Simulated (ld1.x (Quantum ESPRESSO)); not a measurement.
**Zr: an input that ld1.x accepts and what odd changes do to it**

A potential is built and tested first. Its input is then changed in one place at a time, on purpose and often against sense, to learn how the program reacts.

The numbers are computed with ld1.x (Quantum ESPRESSO) 7.5 (PBE, scalar-relativistic, spin-unpolarised reference atom).

13 further runs of the same task are left out: 10 that didn't finish, 3 set aside as unsound or not needed.

**1. The design**

The settings as typed:

| Quantity | Value |
| --- | --- |
| element | zirconium (Zr, Z = 40) |
| type | norm-conserving Troullier–Martins (Kleinman–Bylander form) |
| frozen core | [Kr] |
| valence charge | 4 |
| reference configuration | 4d2 5s1 5p1 |
| partial waves | 5p (bound): rc 4.20 bohr; 4d (bound): rc 2.70 bohr; 5s (bound): rc 2.40 bohr |
| local potential | the s channel |
| core correction | a·sin(br)/r model core inside 1.55 bohr |

**2. The input that generates**

The input, Zr.in:

```
 &input
   title='Zr', zed=40., rel=1, dft='PBE', iswitch=3,
   config='[Kr] 4d2 5s1 5p1',
   nld=3, rlderiv=4.55, eminld=-2.0, emaxld=5.0, deld=0.02
 /
 &inputp
   pseudotype=2, tm=.true., lloc=0,
   nlcc=.true., rcore=1.55,
   file_pseudopw='Zr.UPF', file_wfcaegen='ae.wfc', file_wfcncgen='nc.wfc', file_beta='beta', file_chi='chi'
 /
3
5P  2  1   1.00   0.00  4.20  4.20  0.0
4D  3  2   2.00   0.00  2.70  2.70  0.0
5S  1  0   1.00   0.00  2.40  2.40  0.0
 &test
   configts(1)='4d2 5s1 5p1'
 /
```

Run with:

```bash
$ ld1.x < Zr.in > Zr.out
```

What the program wrote to Zr.out (without the banner and most projector matrices):

```text
     Program LD1 v.7.5
     --------------------------- All-electron run ----------------------------

     Zr
     scalar relativistic calculation

     atomic number is 40.00
     dft =PBE   lsd =0 sic =0 latt =0  beta=0.20 tr2=1.0E-14
     Exchange-correlation= PBE
                           (   1   4   3   4   0   0   0)
     mesh =1225 r(mesh) = 100.59681 a.u. xmin = -7.00 dx = 0.01250
     1 Ry =  13.60569312 eV, c = 137.03599908

     n l     nl                  e(Ry)          e(Ha)          e(eV)
     1 0     1S 1( 2.00)     -1310.2158      -655.1079    -17826.3941
     2 0     2S 1( 2.00)      -181.6206       -90.8103     -2471.0743
     2 1     2P 1( 6.00)      -161.9679       -80.9839     -2203.6850
     3 0     3S 1( 2.00)       -29.8411       -14.9205      -406.0088
     3 1     3P 1( 6.00)       -23.4384       -11.7192      -318.8954
     4 0     4S 1( 2.00)        -4.0971        -2.0485       -55.7437
     4 1     4P 1( 6.00)        -2.4766        -1.2383       -33.6955
     3 2     3D 1(10.00)       -12.9316        -6.4658      -175.9432
     4 2     4D 1( 2.00)        -0.3420        -0.1710        -4.6526
     5 0     5S 1( 1.00)        -0.3790        -0.1895        -5.1568
     5 1     5P 1( 1.00)        -0.1503        -0.0751        -2.0448

     final scf error:  2.2E-15 reached in  24 iterations

     Etot =   -7196.843245 Ry,   -3598.421623 Ha,  -97918.040652 eV

     Ekin =    7399.948240 Ry,    3699.974120 Ha,  100681.424878 eV
     Encl =  -17325.507320 Ry,   -8662.753660 Ha, -235725.535794 eV
     Eh   =    2956.419793 Ry,    1478.209897 Ha,   40224.140453 eV
     Exc  =    -227.703959 Ry,    -113.851979 Ha,   -3098.070189 eV

     normalization and overlap integrals

     s(1S/1S) =  1.000000  <r> =   0.0371  <r2> =    0.0019  r(max) =   0.0241
     s(2S/2S) =  1.000000  <r> =   0.1626  <r2> =    0.0312  r(max) =   0.1368
     s(2P/2P) =  1.000000  <r> =   0.1417  <r2> =    0.0245  r(max) =   0.1093
     s(3S/3S) =  1.000000  <r> =   0.4584  <r2> =    0.2410  r(max) =   0.4060
     s(3P/3P) =  1.000000  <r> =   0.4621  <r2> =    0.2489  r(max) =   0.4010
     s(4S/4S) =  1.000000  <r> =   1.2128  <r2> =    1.6681  r(max) =   1.0764
     s(4P/4P) =  1.000000  <r> =   1.3673  <r2> =    2.1459  r(max) =   1.1748
     s(3D/3D) =  1.000000  <r> =   0.4525  <r2> =    0.2477  r(max) =   0.3495
     s(4D/4D) =  1.000000  <r> =   2.2284  <r2> =    6.1710  r(max) =   1.5859
     s(5S/5S) =  1.000000  <r> =   3.6606  <r2> =   15.2785  r(max) =   3.1147
     s(5P/5P) =  1.000000  <r> =   4.9536  <r2> =   28.3854  r(max) =   4.0496

     ------------------------ End of All-electron run ------------------------

     --------------------- Generating NC pseudopotential ---------------------

      Generating local pot.: lloc=0, matching radius rcloc =   2.4000

      Computing core charge for nlcc:

       r > 1.57 : true rho core
       r < 1.57 : rho core = a sin(br)/r    a=   5.70  b=   1.62

      Integrated core pseudo-charge :   7.95

      Wfc   5P  rcut= 4.204  Using Troullier-Martins method

      Wfc   4D  rcut= 2.681  Using Troullier-Martins method

     ------------------- End of pseudopotential generation -------------------

     [... the all-electron block is printed once more ...]


     Computing logarithmic derivative in   4.56031
     Computing logarithmic derivative in   4.56031
     Computing the partial wave expansion
       no projector for channel:   0
     R is outside the sphere for l=    1 j= 0.00
     R is outside the sphere for l=    2 j= 0.00

     ---------------------- Testing the pseudopotential ----------------------

     Zr
     scalar relativistic calculation

     atomic number is 40.00   valence charge is  4.00
     dft =PBE   lsd =0 sic =0 latt =0  beta=0.20 tr2=1.0E-14
     mesh =1225 r(mesh) = 100.59681 xmin = -7.00 dx = 0.01250

     n l     nl             e AE (Ry)        e PS (Ry)    De AE-PS (Ry)
     3 2     4D   1( 2.00)       -0.34196       -0.34196        0.00000
     1 0     5S   1( 1.00)       -0.37902       -0.37901       -0.00000
     2 1     5P   1( 1.00)       -0.15029       -0.15029        0.00000

     eps = 4.0E-15  iter = 14

     Etot =   -7196.843245 Ry,   -3598.421623 Ha,  -97918.040652 eV
     Etotps =   -14.125393 Ry,      -7.062697 Ha,    -192.185767 eV

     Ekin =       5.845399 Ry,       2.922699 Ha,      79.530701 eV
     Encl =      -7.475539 Ry,      -3.737769 Ha,    -101.709884 eV
     Ehrt =       4.527392 Ry,       2.263696 Ha,      61.598306 eV
     Ecxc =     -11.066721 Ry,      -5.533360 Ha,    -150.570403 eV
     (Ecc =      -8.625906 Ry,      -4.312953 Ha,    -117.361431 eV)
     Epseu=      -5.955925 Ry,      -2.977962 Ha,     -81.034486 eV

     ---------------------- End of pseudopotential test ----------------------
```

It took 1.5 s on 1 thread, shared host. This counts the later configuration tests of the new file too.

All-electron and pseudo partial waves u(r) = r·R(r), from the program's wave files:

| r (bohr) | 4d AE | 4d PS | 5s AE | 5s PS |
| --- | --- | --- | --- | --- |
| 0.210 | -0.2715 | 0.0091 | 0.0403 | 0.0426 |
| 0.420 | -0.2211 | 0.0662 | 0.1320 | 0.0815 |
| 0.630 | 0.0722 | 0.1909 | -0.1147 | 0.1137 |
| 0.840 | 0.3477 | 0.3620 | -0.2664 | 0.1383 |
| 1.050 | 0.5389 | 0.5310 | -0.2582 | 0.1580 |
| 1.260 | 0.6468 | 0.6531 | -0.1474 | 0.1785 |
| 1.470 | 0.6914 | 0.7102 | 0.0042 | 0.2077 |
| 1.680 | 0.6937 | 0.7123 | 0.1567 | 0.2535 |
| 1.890 | 0.6707 | 0.6816 | 0.2902 | 0.3201 |
| 2.100 | 0.6336 | 0.6374 | 0.3972 | 0.4012 |
| 2.310 | 0.5898 | 0.5904 | 0.4773 | 0.4773 |
| 2.520 | 0.5438 | 0.5438 | 0.5329 | 0.5329 |
| 2.730 | 0.4982 | 0.4982 | 0.5676 | 0.5676 |
| 2.940 | 0.4545 | 0.4545 | 0.5853 | 0.5853 |
| 3.150 | 0.4132 | 0.4132 | 0.5892 | 0.5892 |
| 3.360 | 0.3747 | 0.3747 | 0.5823 | 0.5823 |
| 3.570 | 0.3389 | 0.3389 | 0.5669 | 0.5669 |
| 3.780 | 0.3059 | 0.3059 | 0.5452 | 0.5452 |
| 3.990 | 0.2755 | 0.2755 | 0.5190 | 0.5190 |
| 4.200 | 0.2477 | 0.2477 | 0.4899 | 0.4899 |
| 4.410 | 0.2223 | 0.2223 | 0.4589 | 0.4589 |
| 4.620 | 0.1991 | 0.1991 | 0.4272 | 0.4272 |
| 4.830 | 0.1782 | 0.1782 | 0.3955 | 0.3955 |
| 5.040 | 0.1592 | 0.1592 | 0.3644 | 0.3644 |
| 5.250 | 0.1421 | 0.1421 | 0.3343 | 0.3343 |
| 5.460 | 0.1267 | 0.1267 | 0.3055 | 0.3055 |

**3. Transferability test**

The input, Zr.test.in:

```
 &input
   title='Zr', zed=40., rel=1, dft='PBE', iswitch=2,
   config='[Kr] 4d2 5s1 5p1'
 /
 &test
   file_pseudo='Zr.UPF', nconf=8,
   configts(1)='4d2 5s1 5p1',
   configts(2)='4d2 5s2 5p0',
   configts(3)='4d2 5s1 5p0',
   configts(4)='4d2 5s0 5p0',
   configts(5)='4d3 5s1 5p0',
   configts(6)='4d2 5s1.5 5p0',
   configts(7)='4d1 5s0 5p0',
   configts(8)='4d1 5s2 5p0'
 /
```

Run with:

```bash
$ ld1.x < Zr.test.in > Zr.test.out
```

Zr.test.out, the pseudopotential blocks:

```text
     ---------------------- Testing the pseudopotential ----------------------

     Zr
     scalar relativistic calculation

     atomic number is 40.00   valence charge is  4.00
     dft =PBE   lsd =0 sic =0 latt =0  beta=0.20 tr2=1.0E-14
     mesh =1225 r(mesh) = 100.59681 xmin = -7.00 dx = 0.01250

     n l     nl             e AE (Ry)        e PS (Ry)    De AE-PS (Ry)
     3 2     4D   1( 2.00)       -0.34196       -0.34196        0.00000
     1 0     5S   1( 1.00)       -0.37902       -0.37901       -0.00000
     2 1     5P   1( 1.00)       -0.15029       -0.15029        0.00000

     eps = 2.9E-15  iter = 14

     Etot =   -7196.843245 Ry,   -3598.421623 Ha,  -97918.040652 eV
     Etotps =   -14.125393 Ry,      -7.062697 Ha,    -192.185766 eV

     Ekin =       5.845399 Ry,       2.922699 Ha,      79.530702 eV
     Encl =      -7.475539 Ry,      -3.737769 Ha,    -101.709883 eV
     Ehrt =       4.527392 Ry,       2.263696 Ha,      61.598306 eV
     Ecxc =     -11.066721 Ry,      -5.533360 Ha,    -150.570404 eV
     (Ecc =      -8.625906 Ry,      -4.312953 Ha,    -117.361431 eV)
     Epseu=      -5.955925 Ry,      -2.977962 Ha,     -81.034487 eV

     ---------------------- End of pseudopotential test ----------------------

     ---------------------- Testing the pseudopotential ----------------------

     Zr
     scalar relativistic calculation

     atomic number is 40.00   valence charge is  4.00
     dft =PBE   lsd =0 sic =0 latt =0  beta=0.20 tr2=1.0E-14
     mesh =1225 r(mesh) = 100.59681 xmin = -7.00 dx = 0.01250

     n l     nl             e AE (Ry)        e PS (Ry)    De AE-PS (Ry)
     3 2     4D   1( 2.00)       -0.26451       -0.26302       -0.00149
     1 0     5S   1( 2.00)       -0.32628       -0.32648        0.00020
     2 1     5P   1( 0.00)       -0.10799       -0.10848        0.00049

     eps = 4.8E-15  iter = 15

     Etot =   -7197.066779 Ry,   -3598.533389 Ha,  -97921.081979 eV
     Etotps =   -14.348772 Ry,      -7.174386 Ha,    -195.224984 eV
     dEtot_ae =      -0.223533 Ry
     dEtot_ps =      -0.223378 Ry,   Delta E=      -0.000155 Ry

     Ekin =       5.606824 Ry,       2.803412 Ha,      76.284730 eV
     Encl =      -7.868380 Ry,      -3.934190 Ha,    -107.054758 eV
     Ehrt =       4.809259 Ry,       2.404629 Ha,      65.433301 eV
     Ecxc =     -11.152918 Ry,      -5.576459 Ha,    -151.743175 eV
     (Ecc =      -8.625906 Ry,      -4.312953 Ha,    -117.361431 eV)
     Epseu=      -5.743557 Ry,      -2.871779 Ha,     -78.145081 eV

     ---------------------- End of pseudopotential test ----------------------

     ---------------------- Testing the pseudopotential ----------------------

     Zr
     scalar relativistic calculation

     atomic number is 40.00   valence charge is  4.00
     dft =PBE   lsd =0 sic =0 latt =0  beta=0.20 tr2=1.0E-14
     mesh =1225 r(mesh) = 100.59681 xmin = -7.00 dx = 0.01250

     n l     nl             e AE (Ry)        e PS (Ry)    De AE-PS (Ry)
     3 2     4D   1( 2.00)       -0.73368       -0.73030       -0.00338
     1 0     5S   1( 1.00)       -0.73090       -0.73105        0.00015
     2 1     5P   1( 0.00)       -0.46021       -0.46102        0.00081

     eps = 4.4E-15  iter =  9

     Etot =   -7196.542213 Ry,   -3598.271106 Ha,  -97913.944892 eV
     Etotps =   -13.824020 Ry,      -6.912010 Ha,    -188.085374 eV
     dEtot_ae =       0.301033 Ry
     dEtot_ps =       0.301373 Ry,   Delta E=      -0.000340 Ry

     Ekin =       5.845142 Ry,       2.922571 Ha,      79.527208 eV
     Encl =      -5.762283 Ry,      -2.881142 Ha,     -78.399856 eV
     Ehrt =       3.168989 Ry,       1.584494 Ha,      43.116291 eV
     Ecxc =     -10.855274 Ry,      -5.427637 Ha,    -147.693526 eV
     (Ecc =      -8.625906 Ry,      -4.312953 Ha,    -117.361431 eV)
     Epseu=      -6.220594 Ry,      -3.110297 Ha,     -84.635492 eV

     ---------------------- End of pseudopotential test ----------------------

     ---------------------- Testing the pseudopotential ----------------------

     Zr
     scalar relativistic calculation

     atomic number is 40.00   valence charge is  4.00
     dft =PBE   lsd =0 sic =0 latt =0  beta=0.20 tr2=1.0E-14
     mesh =1225 r(mesh) = 100.59681 xmin = -7.00 dx = 0.01250

     n l     nl             e AE (Ry)        e PS (Ry)    De AE-PS (Ry)
     3 2     4D   1( 2.00)       -1.27152       -1.27192        0.00040
     1 0     5S   1( 0.00)       -1.17881       -1.18231        0.00351
     2 1     5P   1( 0.00)       -0.85757       -0.86069        0.00312

     eps = 9.6E-18  iter =  7

     Etot =   -7195.591120 Ry,   -3597.795560 Ha,  -97901.004620 eV
     Etotps =   -12.871547 Ry,      -6.435774 Ha,    -175.126324 eV
     dEtot_ae =       1.252125 Ry
     dEtot_ps =       1.253846 Ry,   Delta E=      -0.001721 Ry

     Ekin =       6.031720 Ry,       3.015860 Ha,      82.065738 eV
     Encl =      -3.422875 Ry,      -1.711438 Ha,     -46.570593 eV
     Ehrt =       1.782334 Ry,       0.891167 Ha,      24.249893 eV
     Ecxc =     -10.521441 Ry,      -5.260721 Ha,    -143.151504 eV
     (Ecc =      -8.625906 Ry,      -4.312953 Ha,    -117.361431 eV)
     Epseu=      -6.741285 Ry,      -3.370643 Ha,     -91.719858 eV

     ---------------------- End of pseudopotential test ----------------------

     ---------------------- Testing the pseudopotential ----------------------

     Zr
     scalar relativistic calculation

     atomic number is 40.00   valence charge is  4.00
     dft =PBE   lsd =0 sic =0 latt =0  beta=0.20 tr2=1.0E-14
     mesh =1225 r(mesh) = 100.59681 xmin = -7.00 dx = 0.01250

     n l     nl             e AE (Ry)        e PS (Ry)    De AE-PS (Ry)
     3 2     4D   1( 3.00)       -0.17151       -0.16588       -0.00563  !
     1 0     5S   1( 1.00)       -0.28240       -0.28623        0.00383
     2 1     5P   1( 0.00)       -0.08636       -0.09043        0.00407

     eps = 8.3E-15  iter = 11

     Etot =   -7196.978959 Ry,   -3598.489480 Ha,  -97919.887130 eV
     Etotps =   -14.254797 Ry,      -7.127399 Ha,    -193.946398 eV
     dEtot_ae =      -0.135714 Ry
     dEtot_ps =      -0.129404 Ry,   Delta E=      -0.006309 Ry

     Ekin =       7.126767 Ry,       3.563384 Ha,      96.964611 eV
     Encl =      -7.550962 Ry,      -3.775481 Ha,    -102.736074 eV
     Ehrt =       5.095983 Ry,       2.547991 Ha,      69.334380 eV
     Ecxc =     -11.387044 Ry,      -5.693522 Ha,    -154.928623 eV
     (Ecc =      -8.625906 Ry,      -4.312953 Ha,    -117.361431 eV)
     Epseu=      -7.539542 Ry,      -3.769771 Ha,    -102.580693 eV

     ---------------------- End of pseudopotential test ----------------------

     ---------------------- Testing the pseudopotential ----------------------

     Zr
     scalar relativistic calculation

     atomic number is 40.00   valence charge is  4.00
     dft =PBE   lsd =0 sic =0 latt =0  beta=0.20 tr2=1.0E-14
     mesh =1225 r(mesh) = 100.59681 xmin = -7.00 dx = 0.01250

     n l     nl             e AE (Ry)        e PS (Ry)    De AE-PS (Ry)
     3 2     4D   1( 2.00)       -0.48960       -0.48695       -0.00265
     1 0     5S   1( 1.50)       -0.52268       -0.52276        0.00008
     2 1     5P   1( 0.00)       -0.27730       -0.27791        0.00061

     eps = 6.3E-15  iter = 19

     Etot =   -7196.855127 Ry,   -3598.427563 Ha,  -97918.202303 eV
     Etotps =   -14.137016 Ry,      -7.068508 Ha,    -192.343906 eV
     dEtot_ae =      -0.011881 Ry
     dEtot_ps =      -0.011623 Ry,   Delta E=      -0.000258 Ry

     Ekin =       5.731842 Ry,       2.865921 Ha,      77.985678 eV
     Encl =      -6.852071 Ry,      -3.426036 Ha,     -93.227182 eV
     Ehrt =       3.966837 Ry,       1.983418 Ha,      53.971561 eV
     Ecxc =     -11.009232 Ry,      -5.504616 Ha,    -149.788230 eV
     (Ecc =      -8.625906 Ry,      -4.312953 Ha,    -117.361431 eV)
     Epseu=      -5.974391 Ry,      -2.987196 Ha,     -81.285732 eV

     ---------------------- End of pseudopotential test ----------------------

     ---------------------- Testing the pseudopotential ----------------------

     Zr
     scalar relativistic calculation

     atomic number is 40.00   valence charge is  4.00
     dft =PBE   lsd =0 sic =0 latt =0  beta=0.20 tr2=1.0E-14
     mesh =1225 r(mesh) = 100.59681 xmin = -7.00 dx = 0.01250

     n l     nl             e AE (Ry)        e PS (Ry)    De AE-PS (Ry)
     3 2     4D   1( 1.00)       -2.07285       -2.10590        0.03305  !
     1 0     5S   1( 0.00)       -1.78561       -1.81405        0.02844  !
     2 1     5P   1( 0.00)       -1.39421       -1.40279        0.00858  !

     eps = 2.6E-18  iter =  7

     Etot =   -7193.928092 Ry,   -3596.964046 Ha,  -97878.377969 eV
     Etotps =   -11.192842 Ry,      -5.596421 Ha,    -152.286369 eV
     dEtot_ae =       2.915153 Ry
     dEtot_ps =       2.932552 Ry,   Delta E=      -0.017398 Ry

     Ekin =       3.418170 Ry,       1.709085 Ha,      46.506576 eV
     Encl =      -1.599768 Ry,      -0.799884 Ha,     -21.765950 eV
     Ehrt =       0.483562 Ry,       0.241781 Ha,       6.579198 eV
     Ecxc =      -9.641121 Ry,      -4.820560 Ha,    -131.174130 eV
     (Ecc =      -8.625906 Ry,      -4.312953 Ha,    -117.361431 eV)
     Epseu=      -3.853686 Ry,      -1.926843 Ha,     -52.432062 eV

     ---------------------- End of pseudopotential test ----------------------

     ---------------------- Testing the pseudopotential ----------------------

     Zr
     scalar relativistic calculation

     atomic number is 40.00   valence charge is  4.00
     dft =PBE   lsd =0 sic =0 latt =0  beta=0.20 tr2=1.0E-14
     mesh =1225 r(mesh) = 100.59681 xmin = -7.00 dx = 0.01250

     n l     nl             e AE (Ry)        e PS (Ry)    De AE-PS (Ry)
     3 2     4D   1( 1.00)       -0.88850       -0.89399        0.00550  !
     1 0     5S   1( 2.00)       -0.81192       -0.81083       -0.00109
     2 1     5P   1( 0.00)       -0.51719       -0.51226       -0.00493

     eps = 3.8E-15  iter = 10

     Etot =   -7196.503510 Ry,   -3598.251755 Ha,  -97913.418318 eV
     Etotps =   -13.783468 Ry,      -6.891734 Ha,    -187.533642 eV
     dEtot_ae =       0.339735 Ry
     dEtot_ps =       0.341925 Ry,   Delta E=      -0.002190 Ry

     Ekin =       3.556270 Ry,       1.778135 Ha,      48.385522 eV
     Encl =      -6.261762 Ry,      -3.130881 Ha,     -85.195618 eV
     Ehrt =       2.826128 Ry,       1.413064 Ha,      38.451424 eV
     Ecxc =     -10.500750 Ry,      -5.250375 Ha,    -142.869976 eV
     (Ecc =      -8.625906 Ry,      -4.312953 Ha,    -117.361431 eV)
     Epseu=      -3.403354 Ry,      -1.701677 Ha,     -46.304993 eV

     ---------------------- End of pseudopotential test ----------------------
```

Energies count from the reference configuration 4d2 5s1 5p1; the error is all-electron less pseudo.

| valence configuration | charge | ΔE all-electron (eV) | error AE − PS (meV) |
| --- | --- | --- | --- |
| 4d2 5s2 5p0 | 0 | -3.041 | -2.1 |
| 4d2 5s1 5p0 | +1 | 4.096 | -4.6 |
| 4d2 5s0 5p0 | +2 | 17.036 | -23 |
| 4d3 5s1 5p0 | 0 | -1.846 | -86 |
| 4d2 5s1.5 5p0 | +0.5 | -0.162 | -3.5 |
| 4d1 5s0 5p0 | +3 | 39.663 | -237 |
| 4d1 5s2 5p0 | +1 | 4.622 | -30 |

**4. Scattering by logarithmic derivatives**

Taken from the files of the generation run. The phase is arctan(r·u′/u) with u = r·R, unwrapped, with energies in Ry. A pole is an energy at which the radial function vanishes at the test radius. The pseudo phase is shifted by a multiple of π to meet the all-electron one at the reference energy. Levels narrower than the energy grid can be missing from the poles. The last column is the largest difference on the grid between −1 and +1 Ry.

| channel | radius (bohr) | reference (Ry) | poles AE | poles PS | window around the reference with phases within 0.05 rad (Ry) | largest difference near zero (rad) |
| --- | --- | --- | --- | --- | --- | --- |
| s | 4.56 | -0.38 | -0.06, 2.47 | -0.07, 1.45, 3.44 | below 0.5 | 1.213 |
| p | 4.56 | -0.15 | 0.43, 3.11 | 0.42, 2.88 | below 1.1 | 0.018 |
| d | 4.56 | -0.34 | -0.29, 1.45, 4.33 | -0.29, 1.61 | below 0.3 | 0.148 |

Phases (rad) along the scan:

| E (Ry) | s AE | s PS | d AE | d PS |
| --- | --- | --- | --- | --- |
| -2.00 | 1.394 | 1.394 | 1.412 | 1.412 |
| -1.52 | 1.356 | 1.355 | 1.387 | 1.387 |
| -1.04 | 1.268 | 1.267 | 1.342 | 1.342 |
| -0.56 | 0.587 | 0.584 | 1.190 | 1.191 |
| -0.08 | -1.559 | -1.563 | -1.843 | -1.839 |
| 0.40 | -1.778 | -1.809 | -2.694 | -2.571 |
| 0.88 | -2.311 | -3.523 | -4.469 | -4.411 |
| 1.36 | -4.325 | -4.665 | -4.691 | -4.657 |
| 1.84 | -4.603 | -4.951 | -4.802 | -4.755 |
| 2.32 | -4.693 | -7.456 | -4.979 | -4.846 |
| 2.80 | -4.752 | -7.759 | -6.723 | -5.046 |
| 3.28 | -4.817 | -7.836 | -7.667 | -6.790 |
| 3.76 | -4.951 | -7.887 | -7.788 | -7.633 |
| 4.24 | -6.074 | -7.942 | -7.845 | -7.759 |
| 4.72 | -7.601 | -8.052 | -7.890 | -7.814 |

(Part 1 of 2 ends here.)
